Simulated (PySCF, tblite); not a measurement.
**C₅H₆NOSe radical: geometry, infrared bands and EPR parameters**

Aim: predict the infrared bands and EPR parameters of C₅H₆NOSe radical (`N#C[C@@H]1C[Se]C[CH]O1`).

The runs use tblite 0.8.0 and PySCF 2.14.0, with density-fitted response routines of our own; the level of theory stands in each step. All values are computed, except where a source is named. Atoms count from 0, in the outputs and in this text.

## 1. Starting geometry

14 atoms, charge 0, multiplicity 2; geometry from: force field or distance geometry start.

Bonds of the start (Å): N0–C1 1.16, C1–C2 1.46, C2–C3 1.51, C3–Se4 1.96, Se4–C5 1.96, C5–C6 1.49, C6–O7 1.35, O7–C2 1.36, C2–H8 1.12, C3–H9 1.14, C3–H10 1.09, C5–H11 1.12, C5–H12 1.10, C6–H13 1.10.

## 2. Relaxing the molecule with GFN2-xTB

Job settings and geometry (Å):

```
{"job": {"kind": "relax", "xc": "GFN2-xTB", "basis": "xTB"}, "charge": 0, "multiplicity": 2}
N     -1.317800     1.711000     1.696300
C     -1.174800     1.129700     0.703300
C     -0.972100     0.395500    -0.543500
C     -1.147800    -1.081900    -0.312600
Se     0.639200    -1.858800    -0.473900
C      1.788700    -0.435600     0.219400
C      1.300400     0.825600    -0.403000
O      0.193800     0.724100    -1.172000
H     -1.816600     0.711000    -1.208200
H     -1.385700    -1.204100     0.794700
H     -1.900500    -1.574000    -0.934400
H      1.580500    -0.420100     1.323100
H      2.852600    -0.644700     0.060700
H      1.359600     1.721800     0.228000
```

Command:

```console
> OMP_NUM_THREADS=1 python probes_run.py task.json out
```

One launch serves the whole session: the jobs run in the order shown.

Output:

```text
step      E/eV     max force
  0    -646.84429    2.619
  1    -646.95488    6.689
  2    -647.04733    2.977
  3    -647.15983    0.977
  4    -647.19251    0.403
  5    -647.23628    0.979
  6    -647.25234    0.535
  7    -647.26285    0.358
  8    -647.27313    0.455
  9    -647.28221    0.559
 10    -647.28932    0.347
 11    -647.29573    0.275
 12    -647.30215    0.328
 13    -647.30819    0.381
 14    -647.31337    0.239
 15    -647.31899    0.196
 16    -647.32640    0.406
 17    -647.33516    0.461
 18    -647.34356    0.345
 19    -647.34991    0.212
 20    -647.35488    0.303
 21    -647.36043    0.425
 22    -647.36703    0.409
 23    -647.37448    0.298
 24    -647.37077    0.685
 25    -647.38975    0.319
 26    -647.39832    0.303
 27    -647.42559    0.709
 28    -647.43611    0.377
 29    -647.44780    0.316
 30    -647.48378    0.922
 31    -647.51710    0.742
 32    -647.54120    0.375
 33    -647.53234    1.479
 34    -647.57244    0.363
 35    -647.58787    0.286
 36    -647.61744    0.728
 37    -647.63319    0.631
 38    -647.66581    0.433
 39    -647.72407    0.560
 40    -647.74795    1.859
 41    -647.77175    0.624
 42    -647.79774    0.528
 43    -647.82317    2.019
 44    -647.85737    0.875
 45    -647.87515    0.259
 46    -647.89420    0.522
 47    -647.90870    0.389
 48    -647.92435    0.331
 49    -647.93912    0.364
 50    -647.95225    0.488
 51    -647.96203    0.342
 52    -647.96963    0.216
 53    -647.97738    0.197
 54    -647.98695    0.336
 55    -647.99693    0.306
 56    -648.00456    0.233
 57    -648.01011    0.207
 58    -648.01495    0.193
 59    -648.02066    0.186
 60    -648.02669    0.183
 61    -648.03149    0.287
 62    -648.03508    0.154
 63    -648.03871    0.222
 64    -648.04310    0.161
 65    -648.04923    0.246
 66    -648.05562    0.355
 67    -648.06274    0.418
 68    -648.07134    0.338
 69    -648.08005    0.235
 70    -648.08921    0.415
 71    -648.09703    0.352
 72    -648.10899    0.240
 73    -648.12350    0.259
 74    -648.12995    0.478
 75    -648.13668    0.326
 76    -648.14127    0.154
 77    -648.14363    0.107
 78    -648.14579    0.131
 79    -648.14709    0.194
 80    -648.14902    0.133
 81    -648.15101    0.173
 82    -648.15249    0.150
 83    -648.15380    0.108
 84    -648.15517    0.102
 85    -648.15683    0.191
 86    -648.15853    0.274
 87    -648.16020    0.263
 88    -648.16201    0.176
 89    -648.16423    0.124
 90    -648.16658    0.160
 91    -648.16853    0.210
 92    -648.17000    0.181
 93    -648.17133    0.169
 94    -648.17274    0.124
 95    -648.17471    0.204
 96    -648.17685    0.242
 97    -648.17813    0.157
 98    -648.17955    0.098
 99    -648.18090    0.118
100    -648.18228    0.152
101    -648.18350    0.172
102    -648.18434    0.111
103    -648.18562    0.072
104    -648.18645    0.066
105    -648.18700    0.057
106    -648.18758    0.074
107    -648.18806    0.073
108    -648.18844    0.056
109    -648.18864    0.043
110    -648.18876    0.026
111    -648.18887    0.045
112    -648.18895    0.042
113    -648.18901    0.022
114    -648.18907    0.019
115    -648.18913    0.028
116    -648.18919    0.038
117    -648.18927    0.036
118    -648.18939    0.030
119    -648.18954    0.038
120    -648.18969    0.052
121    -648.18980    0.041
122    -648.18987    0.023
123    -648.18991    0.018
124    -648.18994    0.030
125    -648.18998    0.030
126    -648.19000    0.019
127    -648.19002    0.009
```

The steps of the relaxation: (not every step is listed)

| step | energy from step 0 (eV) | largest force (eV/Å) |
| --- | --- | --- |
| 0 | 0.0000 | 2.6188 |
| 1 | -0.1106 | 6.6895 |
| 2 | -0.2030 | 2.9771 |
| 3 | -0.3155 | 0.9766 |
| 4 | -0.3482 | 0.4029 |
| 5 | -0.3920 | 0.9791 |
| 6 | -0.4081 | 0.5345 |
| 7 | -0.4186 | 0.3577 |
| 8 | -0.4288 | 0.4548 |
| 19 | -0.5056 | 0.2119 |
| 30 | -0.6395 | 0.9222 |
| 41 | -0.9275 | 0.6241 |
| 52 | -1.1253 | 0.2162 |
| 63 | -1.1944 | 0.2217 |
| 74 | -1.2857 | 0.4776 |
| 85 | -1.3125 | 0.1908 |
| 96 | -1.3326 | 0.2422 |
| 107 | -1.3438 | 0.0731 |
| 118 | -1.3451 | 0.0299 |
| 122 | -1.3456 | 0.0232 |
| 123 | -1.3456 | 0.0185 |
| 124 | -1.3456 | 0.0301 |
| 125 | -1.3457 | 0.0303 |
| 126 | -1.3457 | 0.0193 |
| 127 | -1.3457 | 0.0090 |

Close pairs (by a distance rule), those that changed most:

```
  bond  before (Å)  after (Å)  change (Å)
Se4–C5       1.956      4.421      +2.464
 C5–C6       1.489      1.322      -0.167
 C3–H9       1.139      1.090      -0.049
C5–H11       1.123      1.076      -0.048
 C2–O7       1.365      1.411      +0.047
 C2–C3       1.506      1.534      +0.029
C5–H12       1.096      1.073      -0.022
 C2–H8       1.120      1.101      -0.019
```

The final coordinates are the input of the step that follows.

## 3. Harmonic vibrations with GFN2-xTB

Job settings and geometry (Å):

```
{"job": {"kind": "ir", "xc": "GFN2-xTB", "basis": "xTB"}, "charge": 0, "multiplicity": 2}
N     -1.511503     1.396771     1.828841
C     -1.220746     0.951803     0.817249
C     -0.908883     0.377923    -0.482569
C     -1.024996    -1.150582    -0.419671
Se    -0.665214    -1.910744    -2.191815
C      1.664407     0.208103     0.910984
C      1.480354     0.613904    -0.333193
O      0.324805     0.791767    -1.028881
H     -1.655952     0.765295    -1.192114
H     -0.289595    -1.567605     0.268276
H     -2.027085    -1.447732    -0.109067
H      0.865869    -0.036901     1.588791
H      2.661206     0.134498     1.302423
H      2.306657     0.873027    -0.981422
```

Output:

```text
mode    cm-1     km/mol
  1      44.8      3.40
  2     108.9      4.37
  3     121.3      7.54
  4     127.4      3.57
  5     193.4      0.20
  6     202.6      4.42
  7     282.1      5.57
  8     380.1     11.87
  9     472.0      8.75
 10     509.1     15.48
 11     631.7      8.92
 12     653.1      9.67
 13     672.3      8.11
 14     793.6     14.98
 15     842.9     10.04
 16     862.7     12.61
 17     964.1     25.48
 18     993.6     25.60
 19    1012.9      1.75
 20    1026.2     17.86
 21    1115.6      3.84
 22    1149.5     90.61
 23    1167.6     26.13
 24    1249.6      4.16
 25    1270.9      2.89
 26    1289.8      6.20
 27    1397.4     11.64
 28    1406.5      5.85
 29    1697.2     86.70
 30    2399.1    153.23
 31    2889.7      5.20
 32    2978.2      7.15
 33    2986.8      4.51
 34    3071.8     10.17
 35    3129.6     11.38
 36    3163.6     19.58
```

The strongest bands and the atoms that carry them (share of the mass-weighted mode):

```csv
cm⁻¹,km/mol,atoms
964,25.5,"O7 23 %, H12 17 %, C5 14 %, C2 10 %"
994,25.6,"H13 51 %, H11 38 %"
1026,17.9,"C2 46 %, C3 19 %"
1150,90.6,"O7 29 %, C6 21 %, H9 17 %, C2 13 %"
1168,26.1,"H10 39 %, H9 18 %, H8 15 %, C3 11 %"
1697,86.7,"C6 51 %, C5 40 %"
2399,153.2,"C1 59 %, N0 40 %"
3164,19.6,"H12 74 %, H11 16 %"
```

The optimised geometry no longer has the bonds of the starting formula, so what follows describes that rearranged structure.

## 4. g tensor and hyperfine couplings: B3LYP/def2-TZVP-core+pcH-1

Settings changed since step 3:

```diff
@@ -1,2 +1,2 @@
-{"job": {"kind": "ir", "xc": "GFN2-xTB", "basis": "xTB"}, "charge": 0, "multiplicity": 2}
+{"job": {"kind": "epr", "basis": "pcH-1"}, "charge": 0, "multiplicity": 2}
 N     -1.511503     1.396771     1.828841
```

With the program's defaults for keys left out, this is: UKS B3LYP, def2-TZVP-core on Se, pcH-1 on C H N O, non-relativistic, mean-field spin-orbit, GIAO.

Output:

```text
UKS, coarse grid
  cycle   1  E = -2725.51960226  |g| = 1.53e+00
  cycle   2  E = -2725.26393175  |g| = 1.08e+00
  cycle   3  E = -2725.31602377  |g| = 9.16e-01
  cycle   4  E = -2725.63172482  |g| = 2.37e-01
  cycle   5  E = -2725.64909176  |g| = 7.08e-02
  cycle   6  E = -2725.65087080  |g| = 2.69e-02
  cycle   7  E = -2725.65110843  |g| = 6.98e-03
  cycle   8  E = -2725.65114305  |g| = 2.89e-03
  cycle   9  E = -2725.65116313  |g| = 1.68e-03
  cycle  10  E = -2725.65117417  |g| = 1.46e-03
  cycle  11  E = -2725.65119595  |g| = 1.42e-03
  cycle  12  E = -2725.65121255  |g| = 1.47e-03
  cycle  13  E = -2725.65121450  |g| = 1.34e-03
  cycle  14  E = -2725.65125459  |g| = 1.28e-03
  cycle  15  E = -2725.65133677  |g| = 2.04e-03
  cycle  16  E = -2725.65133766  |g| = 2.08e-03
  cycle  17  E = -2725.65134811  |g| = 1.53e-03
  cycle  18  E = -2725.65135298  |g| = 1.29e-03
  cycle  19  E = -2725.65137818  |g| = 1.52e-03
  cycle  20  E = -2725.65139572  |g| = 2.48e-03
  cycle  21  E = -2725.65139623  |g| = 2.05e-03
  cycle  22  E = -2725.65138764  |g| = 1.93e-03
  cycle  23  E = -2725.65139559  |g| = 1.66e-03
  cycle  24  E = -2725.65139800  |g| = 1.21e-03
  cycle  25  E = -2725.65139934  |g| = 5.73e-04
UKS, final grid
  cycle   1  E = -2725.65143031  |g| = 3.94e-04
  cycle   2  E = -2725.65143022  |g| = 7.52e-04
  cycle   3  E = -2725.65143047  |g| = 9.54e-05
  cycle   4  E = -2725.65143052  |g| = 9.28e-05
  cycle   5  E = -2725.65143058  |g| = 8.33e-05
  cycle   6  E = -2725.65143073  |g| = 8.68e-05
  cycle   7  E = -2725.65143107  |g| = 6.20e-05
  cycle   8  E = -2725.65143130  |g| = 2.51e-05
  cycle   9  E = -2725.65143132  |g| = 1.18e-05
  cycle  10  E = -2725.65143132  |g| = 3.66e-06
E = -2725.65143132 Eh   <S^2> = 0.7528 (exact 0.7500)
g shifts (ppm)      1          2          3
  rmc          -236       -236       -236
  gc            -36         53         52
  oz_so         572      78018    2950204
  total         503      77874    2950613
hyperfine (MHz)  atom isotope    a_iso     a_fc   dipolar eigenvalues
    0   14N      -0.03      -0.03     -0.13      0.05      0.08
    1   13C      -2.01      -2.01     -0.31     -0.13      0.44
    2   13C       3.82       3.82     -1.02     -0.61      1.63
    3   13C     -13.28     -13.28     -2.21     -1.47      3.68
    4  77Se     -44.24     -44.24   -426.62   -416.28    842.91
    5   13C      -0.08      -0.08     -0.33     -0.08      0.41
    6   13C      -0.10      -0.10     -0.45     -0.39      0.83
    7   17O      -4.57      -4.57     -3.99      1.86      2.13
    8    1H      -0.59      -0.59     -2.44     -1.70      4.13
    9    1H      23.67      23.67     -3.21     -2.98      6.19
   10    1H      63.20      63.20     -4.76     -1.57      6.33
   11    1H       0.06       0.06     -0.92     -0.81      1.73
   12    1H      -0.05      -0.05     -0.60     -0.56      1.16
   13    1H      -0.09      -0.09     -1.26     -1.12      2.38
```

It took 6.5 min on 1 thread of Arm Neoverse N1, shared host; peak memory 1.4 GiB.

Principal g values 2.00282, 2.08019, 4.95293; g(iso) = 3.01198, against 2.00232 for a free electron. They are not to be trusted: the run shows nearly degenerate orbitals, where second-order g theory doesn't apply.

Hyperfine couplings, nucleus by nucleus at this fixed geometry (no averaging over rotations):

```csv
nuclei,isotope,a(iso) (MHz),"a(iso) (G, at g = 2.0023)",largest dipolar term (MHz)
H10,1H,63.2,22.6,6.3
Se4,77Se,-44.2,-15.8,842.9
H9,1H,23.7,8.4,6.2
C3,13C,-13.3,-4.7,3.7
O7,17O,-4.6,-1.6,-4.0
C2,13C,3.8,1.4,1.6
C1,13C,-2.0,-0.7,0.4
H8,1H,-0.6,-0.2,4.1
C6,13C,-0.1,0.0,0.8
H13,1H,-0.1,0.0,2.4
C5,13C,-0.1,0.0,0.4
H11,1H,0.1,0.0,1.7
H12,1H,-0.1,0.0,1.2
N0,14N,0.0,0.0,-0.1
```

Mulliken spin populations:

N0 0.00; C1 0.00; C2 0.00; C3 -0.04; Se4 1.00; C5 0.00; C6 0.00; O7 0.01; H8 0.00; H9 0.01; H10 0.02; H11 0.00; H12 0.00; H13 0.00

Orbitals, density, ELF and potential are computed afterwards from the orbital file.

ELF in a plane through or near 4 of the atoms.

Ten even steps from '0' (0.00) to '9' (0.95):
```
0000000000000000000000000000
0000000000000010000000000000
0000000000013677520000000000
0000000000047999962000000000
0000000000158988863000000000
0000000000046735763100000000
0000000000015873674100000000
0000002442002623461000000000
0000013577300289841000000000
0000012489831253453000000000
0000001267344464573000000000
0000000154446641221100000000
0000001599742320146766410000
0000002588410003676799740000
0000000121000027875799730000
0000000000000036788887410000
0000000000000014566653100000
0000000000000000111100000000
0000000000000000000000000000
0000000000000000000000000000
```
The map spans 10.9 Å across and 10.6 Å up, centred on the molecule. Atoms in the plane (x, y in Å): N0 (0.4, 2.7), C1 (0.6, 1.6), C2 (0.9, 0.2), C6 (-1.4, -0.6).

On the surface of density 0.002 e/bohr³ the electrostatic potential runs from -1.52 V near N0 to 1.51 V near H10.

The spin density lies nearest to Se4 90 %.

## 5. What came out

```
                                                                  quantity                                            value
                                 strongest single infrared mode (GFN2-xTB)                            2399 cm⁻¹, 153 km/mol
                                              zero-point energy (GFN2-xTB)                                    61.8 kcal/mol
                                                            g(iso) (B3LYP)                                          3.01198
                                                                      ⟨S²⟩                               0.753 (exact 0.75)
                                                            largest a(iso)                              1H on H10, 63.2 MHz
potential on the surface of density 0.002 e/bohr³, 1st and 99th percentile                               -1.52 V and 1.51 V
                                             property runs in this session  1, of which 0 failed and 1 gave unsound results
```

In words: Relaxing lowered the energy by 1.346 eV in 127 steps; the close pair that moved most is Se4–C5, from 1.956 to 4.421 Å. The frame itself reshapes: Se4···C5 goes from 1.96 to 4.42 Å. No mode is imaginary among the 36: a minimum at this level. The strongest single mode, at 2399 cm⁻¹, moves mainly C1 and N0. Unscaled tight-binding wavenumbers are off by several per cent, some by more. Its intensities can rank the bands wrongly. The structure rearranged or came apart on optimisation; the results belong to the end geometry, not to the formula as drawn. Most of the unpaired spin sits on Se4 (1.00 e). The isotropic g lies 1009.7 ppt above the free-electron value. These values are not to be trusted: the run shows nearly degenerate orbitals, where second-order g theory doesn't apply. The hyperfine terms hold no scalar relativity, which the heavier nuclei need. Their spin-orbit part is missing too, as the state is near-degenerate. These values are for one conformer; the search (at its own cheap level) found 2 more, at 0.60, 1.53 kcal/mol, and measured spectra average over such forms.
